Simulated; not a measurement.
# Li, Li15 defect cell: relaxing cell and atoms, single point, relaxing the atoms and nudged elastic band, part 2 of 2

Aim: for Li, Li15 defect cell, 5 runs in a chain (relaxing cell and atoms, single point, relaxing the atoms and nudged elastic band).

DFT PBE, scalar-relativistic, plane waves, PAW. Earlier steps stand in the parts before.

### 7 The log goes on: vneb

The log, continued, cut to the lines that bear on the results:

```text
SCF iter   6: F=—  HF=-3069.059233 eV  |F-HF|=—  |Δ(HF+E_count)|=   2.84e-5  S|Δr|=    0.00e0  Δρ=1.20e-5  dr2=1.76e-6  ethr=7.92e-8  ⟨swp⟩=1.0  Hψ=244  notcnv=0  defer=14
[...]
NEB image 3
[...]
NEB image 4
[...]
NEB image 5
[...]
SCF iter   7: F=-3069.150536 eV  HF=-3069.150536 eV  |F-HF|=3.33e-8  |Δ(HF+E_count)|=   1.40e-7  S|Δr|=    0.00e0  Δρ=1.65e-6  dr2=5.10e-8  ethr=2.22e-10  ⟨swp⟩=9.1  Hψ=1286  notcnv=0
[...]
NEB iter   1: max|band force component| = 1.514e-1 eV/Å  barrier→ = 0.1882 eV  barrier← = 0.1882 eV  CI = image 3  Δτ_max = 0.1271 Å  (56 SCF iters)
[...]
NEB iter   4: max|band force component| = 1.105e-2 eV/Å  barrier→ = 0.0876 eV  barrier← = 0.0876 eV  CI = image 3  Δτ_max = 0.0000 Å  (27 SCF iters)
[...]
WARN: NEB: the barrier is in doubt: the climbing image shows signs of a second negative curvature. Check it with more images (neb.images), a lower neb.f_tol or relaxed end points
[...]
    - { symbol: Li, position: [0.5072429187469368, -0.0007285282937022265, -0.0007329697073158898] }
    - { symbol: Li, position: [0.4805347677869058, 0.01432331879563641, 0.4805356438193819] }
    - { symbol: Li, position: [0.4805341511551129, 0.4805308026372395, 0.01431904834430174] }
    - { symbol: Li, position: [0.5010125225464708, 0.5010095546116138, 0.501013292192047] }
    - { symbol: Li, position: [0.12498116887255295, 0.1249853813811595, 0.12498022879532315] }
    - { symbol: Li, position: [0.2507390086410471, 0.2507428166497036, 0.7427576634068187] }
    - { symbol: Li, position: [0.2507387919666935, 0.7427544787013711, 0.25073802039528054] }
    - { symbol: Li, position: [0.23568660738949268, 0.7694600410526431, 0.7694644302049968] }
    - { symbol: Li, position: [0.7427571878593587, 0.25074285313970207, 0.2507382825822969] }
    - { symbol: Li, position: [0.7694642088699414, 0.23569030728105422, 0.7694648921000019] }
    - { symbol: Li, position: [0.7694635561861258, 0.7694598687252737, 0.23568587347216124] }
    - { symbol: Li, position: [0.7489893803421869, 0.7489861633229674, 0.7489899855150446] }
```

Run time: 60 s. Hardware: 4 threads of Arm Neoverse V2, shared host; peak memory 1.1 GiB.

### 8 Images and barrier

Images 0 and 6 are the ends. Energies count from image 0; the path length is the program's own measure over all atoms.

```tsv
image	path (Å)	energy (eV)	Li8 x y z (Å)	band force (eV/Å)
0	0.000	0.0000	1.65 1.65 1.65	-
1	0.531	0.0025	1.45 1.45 1.45	0.010
2	1.063	0.0554	1.16 1.16 1.16	0.011
3*	1.594	0.0876	0.86 0.86 0.86	0.004
4	2.125	0.0553	0.56 0.56 0.56	0.011
5	2.656	0.0025	0.27 0.27 0.27	0.010
6	3.188	0.0000	0.07 0.07 0.07	-
```

The star marks the climbing image.

image, energy (eV) and a bar:
```
        0      0.000 
        1      0.002 #
        2      0.055 ###################
        3      0.088 ##############################
        4      0.055 ###################
        5      0.002 #
        6      0.000
```

The top of the band by iteration:

```tsv
iteration	highest image above image 0 (eV)	largest band force (eV/Å)
1	0.1882	0.151
2	0.0992	0.053
3	0.0885	0.025
4	0.0876	0.011
5	0.0876	0.011
```

The band as a trajectory file:

```xyz
15
Lattice="6.867 0.000 0.000 0.000 6.867 0.000 0.000 0.000 6.867" Properties=species:S:1:pos:R:3 pbc="T T T" image=0 dE=0.0000
Li    0.000    0.000    3.434
Li    0.000    3.434    0.000
Li    0.000    3.434    3.434
Li    3.434    0.000    0.000
Li    3.434    0.000    3.434
Li    3.434    3.434    0.000
Li    3.434    3.434    3.434
Li    1.649    1.649    1.649
Li    1.649    1.649    5.218
Li    1.649    5.218    1.649
Li    1.649    5.218    5.218
Li    5.218    1.649    1.649
Li    5.218    1.649    5.218
Li    5.218    5.218    1.649
Li    5.218    5.218    5.218
15
Lattice="6.867 0.000 0.000 0.000 6.867 0.000 0.000 0.000 6.867" Properties=species:S:1:pos:R:3 pbc="T T T" image=1 dE=0.0025
Li   -0.004   -0.004    3.500
Li   -0.004    3.500   -0.004
Li    0.083    3.379    3.379
Li    3.500   -0.004   -0.004
Li    3.379    0.083    3.379
Li    3.379    3.379    0.083
Li    3.321    3.321    3.321
Li    1.447    1.447    1.447
Li    1.693    1.693    5.199
Li    1.693    5.199    1.693
Li    1.650    5.255    5.255
Li    5.199    1.693    1.693
Li    5.255    1.650    5.255
Li    5.255    5.255    1.650
Li    5.071    5.071    5.071
15
Lattice="6.867 0.000 0.000 0.000 6.867 0.000 0.000 0.000 6.867" Properties=species:S:1:pos:R:3 pbc="T T T" image=2 dE=0.0554
Li   -0.010   -0.010    3.503
Li   -0.010    3.503   -0.010
Li    0.099    3.330    3.330
Li    3.503   -0.010   -0.010
Li    3.330    0.099    3.330
Li    3.330    3.330    0.099
Li    3.376    3.376    3.376
Li    1.156    1.156    1.156
Li    1.711    1.711    5.141
Li    1.711    5.141    1.711
Li    1.631    5.285    5.285
Li    5.141    1.711    1.711
Li    5.285    1.631    5.285
Li    5.285    5.285    1.631
Li    5.092    5.092    5.092
15
Lattice="6.867 0.000 0.000 0.000 6.867 0.000 0.000 0.000 6.867" Properties=species:S:1:pos:R:3 pbc="T T T" image=3 dE=0.0876
Li   -0.005   -0.005    3.483
Li   -0.005    3.483   -0.005
Li    0.098    3.300    3.300
Li    3.483   -0.005   -0.005
Li    3.300    0.098    3.300
Li    3.300    3.300    0.098
Li    3.441    3.441    3.441
Li    0.858    0.858    0.858
Li    1.722    1.722    5.101
Li    1.722    5.101    1.722
Li    1.619    5.284    5.284
Li    5.101    1.722    1.722
Li    5.284    1.619    5.284
Li    5.284    5.284    1.619
Li    5.143    5.143    5.143
15
Lattice="6.867 0.000 0.000 0.000 6.867 0.000 0.000 0.000 6.867" Properties=species:S:1:pos:R:3 pbc="T T T" image=4 dE=0.0553
Li    0.006    0.006    3.443
Li    0.006    3.443    0.006
Li    0.086    3.299    3.299
Li    3.443    0.006    0.006
Li    3.299    0.086    3.299
Li    3.299    3.299    0.086
Li    3.492    3.492    3.492
Li    0.561    0.561    0.561
Li    1.726    1.726    5.081
Li    1.726    5.081    1.726
Li    1.617    5.254    5.254
Li    5.081    1.726    1.726
Li    5.254    1.617    5.254
Li    5.254    5.254    1.617
Li    5.208    5.208    5.208
15
Lattice="6.867 0.000 0.000 0.000 6.867 0.000 0.000 0.000 6.867" Properties=species:S:1:pos:R:3 pbc="T T T" image=5 dE=0.0025
Li    0.024    0.024    3.385
Li    0.024    3.385    0.024
Li    0.067    3.329    3.329
Li    3.385    0.024    0.024
Li    3.329    0.067    3.329
Li    3.329    3.329    0.067
Li    3.513    3.513    3.513
Li    0.270    0.270    0.270
Li    1.721    1.721    5.084
Li    1.721    5.084    1.721
Li    1.634    5.205    5.205
Li    5.084    1.721    1.721
Li    5.205    1.634    5.205
Li    5.205    5.205    1.634
Li    5.263    5.263    5.263
15
Lattice="6.867 0.000 0.000 0.000 6.867 0.000 0.000 0.000 6.867" Properties=species:S:1:pos:R:3 pbc="T T T" image=6 dE=0.0000
Li    0.068    0.068    3.366
Li    0.068    3.366    0.068
Li    0.068    3.366    3.366
Li    3.366    0.068    0.068
Li    3.366    0.068    3.366
Li    3.366    3.366    0.068
Li    3.366    3.366    3.366
Li    0.068    0.068    0.068
Li    1.717    1.717    5.150
Li    1.717    5.150    1.717
Li    1.717    5.150    5.150
Li    5.150    1.717    1.717
Li    5.150    1.717    5.150
Li    5.150    5.150    1.717
Li    5.150    5.150    5.150
```

### 9 Summary of results

The summary covers parts 1 to 2.

```
step            system  set    k mesh  energy above the lowest (eV)  gap on the mesh (eV)   time
   2                Li    A  20×20×20                           n/a                  0.00  4.1 s
   3                Li    B     2×2×2                           n/a                  0.00  1.2 s
   4  Li15 defect cell    C     2×2×2                         0.000                  0.00  2.5 s
   5  Li15 defect cell    C     2×2×2                         0.000                  0.00  2.5 s
```

Energies compare only among runs of one formula, size, charge, level and basis; each such set counts from its lowest member. The letters name the sets, whose settings differ as the inputs show.

| quantity | value |
| --- | --- |
| relaxed cell, step 2 | a = 3.434 Å, b = 3.434 Å, c = 3.434 Å, α = 90.00°, β = 90.00°, γ = 90.00° |
| barrier forwards | 0.088 eV |
| barrier backwards | 0.088 eV |
| second end relative to first | 0.000 eV |
| highest image | 3 of 0 to 6, climbing |
| band iterations | 5 |
| lowest curvatures at the top | -0.25 and -0.07 eV/Å² |

What this shows: Along this path the system climbs 0.088 eV from the first end (3 kT at 300 K). The two ends lie within 1 meV of each other. The test of curvatures at the top gave "unresolved", so the point may be no simple saddle.
